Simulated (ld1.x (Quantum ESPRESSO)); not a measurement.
# An RRKJ potential for Hg, from input to tests

Do these settings give a usable potential? It is generated, then checked for transferability, scattering, ghosts and hardness.

Method: ld1.x (Quantum ESPRESSO) 7.5, LDA (PZ), scalar-relativistic.

## Step 1: Starting point

Typed settings, in words:

| Quantity | Value |
| --- | --- |
| element | mercury (Hg, Z = 80) |
| type | norm-conserving RRKJ (Kleinman–Bylander form) |
| frozen core | [Kr] 4d10 |
| valence charge | 34 |
| reference configuration | 4f14 5s2 5p6 5d10 6s1.75 6p0.25 |
| partial waves | 5p (bound): rc 1.25 bohr; 5d (bound): rc 1.30 bohr; 4f (bound): rc 0.95 bohr; 5s (bound): rc 1.35 bohr |
| occupied shells without a wave | 6p, 6s |
| local potential | the s channel |
| core correction | not asked for |

An earlier all-electron run gives the scale for the radii.

All-electron outer shells of the reference configuration (LDA (PZ), scalar-relativistic, ld1.x):

```
shell  level (eV)  outermost node (bohr)  outermost maximum (bohr)
   4p     -576.75                   0.22                      0.39
   4d     -349.29                   0.20                      0.40
   5s     -119.16                   0.47                      0.82
   4f      -96.93                      –                      0.37
   5p      -67.36                   0.51                      0.92
   5d      -10.64                   0.55                      1.17
   6s       -7.57                   1.08                      2.18
   6p       -1.53                   1.27                      3.22
```

## Step 2: The generation run

Input file Hg.in:

```
 &input
   title='Hg', zed=80., rel=1, dft='PZ', iswitch=3,
   config='[Xe] 4f14 5d10 6s1.75 6p0.25',
   nld=4, rlderiv=1.50, eminld=-11.0, emaxld=5.0, deld=0.04
 /
 &inputp
   pseudotype=2, tm=.false., lloc=0,
   nlcc=.false.,
   file_pseudopw='Hg.UPF', file_wfcaegen='ae.wfc', file_wfcncgen='nc.wfc', file_beta='beta', file_chi='chi'
 /
4
5P  2  1   6.00   0.00  1.25  1.25  0.0
5D  3  2  10.00   0.00  1.30  1.30  0.0
4F  4  3  14.00   0.00  0.95  0.95  0.0
5S  1  0   2.00   0.00  1.35  1.35  0.0
 &test
   configts(1)='4f14 5s2 5p6 5d10 6s1.75 6p0.25'
 /
```

Command:

```
$ ld1.x < Hg.in > Hg.out
```

Output in Hg.out (without the banner and most projector matrices):

```text
     Program LD1 v.7.5
     --------------------------- All-electron run ----------------------------

     Hg
     scalar relativistic calculation

     atomic number is 80.00
     dft =PZ   lsd =0 sic =0 latt =0  beta=0.20 tr2=1.0E-14
     Exchange-correlation= PZ
                           (   1   1   0   0   0   0   0)
     mesh =1279 r(mesh) =  98.78773 a.u. xmin = -7.00 dx = 0.01250
     1 Ry =  13.60569312 eV, c = 137.03599908

     n l     nl                  e(Ry)          e(Ha)          e(eV)
     1 0     1S 1( 2.00)     -6109.3877     -3054.6939    -83122.4547
     2 0     2S 1( 2.00)     -1082.9083      -541.4542    -14733.7183
     2 1     2P 1( 6.00)      -934.0573      -467.0286    -12708.4963
     3 0     3S 1( 2.00)      -256.9862      -128.4931     -3496.4750
     3 1     3P 1( 6.00)      -213.9934      -106.9967     -2911.5283
     4 0     4S 1( 2.00)       -56.4875       -28.2437      -768.5515
     4 1     4P 1( 6.00)       -42.3902       -21.1951      -576.7483
     3 2     3D 1(10.00)      -168.7217       -84.3609     -2295.5757
     5 0     5S 1( 2.00)        -8.7579        -4.3789      -119.1567
     5 1     5P 1( 6.00)        -4.9508        -2.4754       -67.3596
     4 2     4D 1(10.00)       -25.6720       -12.8360      -349.2859
     4 3     4F 1(14.00)        -7.1240        -3.5620       -96.9275
     5 2     5D 1(10.00)        -0.7823        -0.3911       -10.6437
     6 0     6S 1( 1.75)        -0.5562        -0.2781        -7.5673
     6 1     6P 1( 0.25)        -0.1123        -0.0562        -1.5279

     final scf error:  2.0E-15 reached in  28 iterations

     Etot =  -39223.853775 Ry,  -19611.926887 Ha, -533667.717559 eV

     Ekin =   44033.136854 Ry,   22016.568427 Ha,  599101.347276 eV
     Encl =  -97743.376652 Ry,  -48871.688326 Ha,-1329866.387538 eV
     Eh   =   15205.569443 Ry,    7602.784722 Ha,  206882.311604 eV
     Exc  =    -719.183419 Ry,    -359.591710 Ha,   -9784.988901 eV

     normalization and overlap integrals

     s(1S/1S) =  1.000000  <r> =   0.0166  <r2> =    0.0004  r(max) =   0.0102
     s(2S/2S) =  1.000000  <r> =   0.0700  <r2> =    0.0058  r(max) =   0.0589
     s(2P/2P) =  1.000000  <r> =   0.0633  <r2> =    0.0049  r(max) =   0.0488
     s(3S/3S) =  1.000000  <r> =   0.1808  <r2> =    0.0374  r(max) =   0.1662
     s(3P/3P) =  1.000000  <r> =   0.1822  <r2> =    0.0385  r(max) =   0.1662
     s(4S/4S) =  1.000000  <r> =   0.3994  <r2> =    0.1801  r(max) =   0.3746
     s(4P/4P) =  1.000000  <r> =   0.4258  <r2> =    0.2060  r(max) =   0.3938
     s(3D/3D) =  1.000000  <r> =   0.1651  <r2> =    0.0319  r(max) =   0.1361
     s(5S/5S) =  1.000000  <r> =   0.9003  <r2> =    0.9094  r(max) =   0.8232
     s(5P/5P) =  1.000000  <r> =   1.0386  <r2> =    1.2204  r(max) =   0.9212
     s(4D/4D) =  1.000000  <r> =   0.4492  <r2> =    0.2331  r(max) =   0.4037
     s(4F/4F) =  1.000000  <r> =   0.4826  <r2> =    0.2811  r(max) =   0.3653
     s(5D/5D) =  1.000000  <r> =   1.4972  <r2> =    2.6773  r(max) =   1.1682
     s(6S/6S) =  1.000000  <r> =   2.6609  <r2> =    8.1313  r(max) =   2.1825
     s(6P/6P) =  1.000000  <r> =   4.3407  <r2> =   22.6475  r(max) =   3.2155

     ------------------------ End of All-electron run ------------------------

     --------------------- Generating NC pseudopotential ---------------------

      Generating local pot.: lloc=0, matching radius rcloc =   1.3500

      Wfc   5P  rcut= 1.244  Estimated cut-off energy=      116.43 Ry
      This function has    0 nodes for 0 < r <    1.244

      Wfc   5D  rcut= 1.307  Estimated cut-off energy=      135.34 Ry
      This function has    0 nodes for 0 < r <    1.307

      Wfc   4F  rcut= 0.945  Estimated cut-off energy=      338.56 Ry
      This function has    0 nodes for 0 < r <    0.945

     ------------------- End of pseudopotential generation -------------------

     [... the all-electron block is printed once more ...]


     Computing logarithmic derivative in   1.49070
     Message from routine compute phi:
     negative determinant

      ld=  -1.205736 f2ae -3.933384 faenor  0.653029

       Warning: n=4, l=3 expected 0 nodes, found 1
       Setting wfc to zero for this iteration
       (This warning will only be printed once per wavefunction)

     Computing logarithmic derivative in   1.49070
     Computing the partial wave expansion
       no projector for channel:   0
     R is outside the sphere for l=    1 j= 0.00
     R is outside the sphere for l=    2 j= 0.00
     R is outside the sphere for l=    3 j= 0.00

     ---------------------- Testing the pseudopotential ----------------------

     Hg
     scalar relativistic calculation

     atomic number is 80.00   valence charge is 34.00
     dft =PZ   lsd =0 sic =0 latt =0  beta=0.20 tr2=1.0E-14
     mesh =1279 r(mesh) =  98.78773 xmin = -7.00 dx = 0.01250

     n l     nl             e AE (Ry)        e PS (Ry)    De AE-PS (Ry)
     4 3     4F   1(14.00)       -7.12404       -7.12404        0.00000
     1 0     5S   1( 2.00)       -8.75786       -8.75785       -0.00000
     2 1     5P   1( 6.00)       -4.95084       -4.95085        0.00002
     3 2     5D   1(10.00)       -0.78229       -0.78230        0.00001
     2 0     6S   1( 1.75)       -0.55618       -0.69891        0.14273  !
     3 1     6P   1( 0.25)       -0.11230       -0.11572        0.00342

     eps = 7.6E-15  iter = 21

     Etot =  -39223.853775 Ry,  -19611.926887 Ha, -533667.717559 eV
     Etotps = -1192.658568 Ry,    -596.329284 Ha,  -16226.946481 eV

     Ekin =     960.634247 Ry,     480.317123 Ha,   13070.094768 eV
     Encl =   -2328.584105 Ry,   -1164.292052 Ha,  -31682.000738 eV
     Ehrt =    1060.877988 Ry,     530.438994 Ha,   14433.980349 eV
     Ecxc =     -76.200293 Ry,     -38.100146 Ha,   -1036.757799 eV
     Epseu=    -809.386406 Ry,    -404.693203 Ha,  -11012.263060 eV

     ---------------------- End of pseudopotential test ----------------------
```

Run time: 3 s. Hardware: 1 thread, shared host. This counts the later configuration tests of the new file too.

All-electron and pseudo partial waves u(r) = r·R(r), from the program's wave files:

```tsv
r (bohr)	5p AE	5p PS	5s AE	5s PS
0.068	-0.0437	0.0032	-0.1509	0.0969
0.135	0.4283	0.0147	0.4919	0.1936
0.202	0.0396	0.0402	0.0068	0.2925
0.270	-0.4593	0.0876	-0.5804	0.3963
0.338	-0.6299	0.1635	-0.6954	0.5042
0.405	-0.4879	0.2688	-0.4218	0.6147
0.473	-0.1718	0.4045	0.0244	0.7299
0.540	0.1860	0.5585	0.4652	0.8433
0.608	0.5190	0.7220	0.8275	0.9531
0.675	0.7818	0.8749	1.0736	1.0486
0.742	0.9699	1.0045	1.2138	1.1225
0.810	1.0890	1.1001	1.2667	1.1669
0.878	1.1467	1.1530	1.2525	1.1745
0.945	1.1562	1.1632	1.1933	1.1446
1.013	1.1302	1.1369	1.1050	1.0808
1.080	1.0804	1.0845	1.0033	0.9941
1.148	1.0139	1.0152	0.8949	0.8926
1.215	0.9395	0.9396	0.7894	0.7891
1.283	0.8600	0.8600	0.6879	0.6878
1.350	0.7814	0.7814	0.5956	0.5956
1.418	0.7038	0.7038	0.5110	0.5110
1.485	0.6311	0.6311	0.4369	0.4369
1.553	0.5622	0.5622	0.3709	0.3709
1.620	0.4996	0.4996	0.3143	0.3143
1.688	0.4417	0.4417	0.2648	0.2648
1.755	0.3901	0.3901	0.2230	0.2230
```

(Part 1 of 2 ends here.)
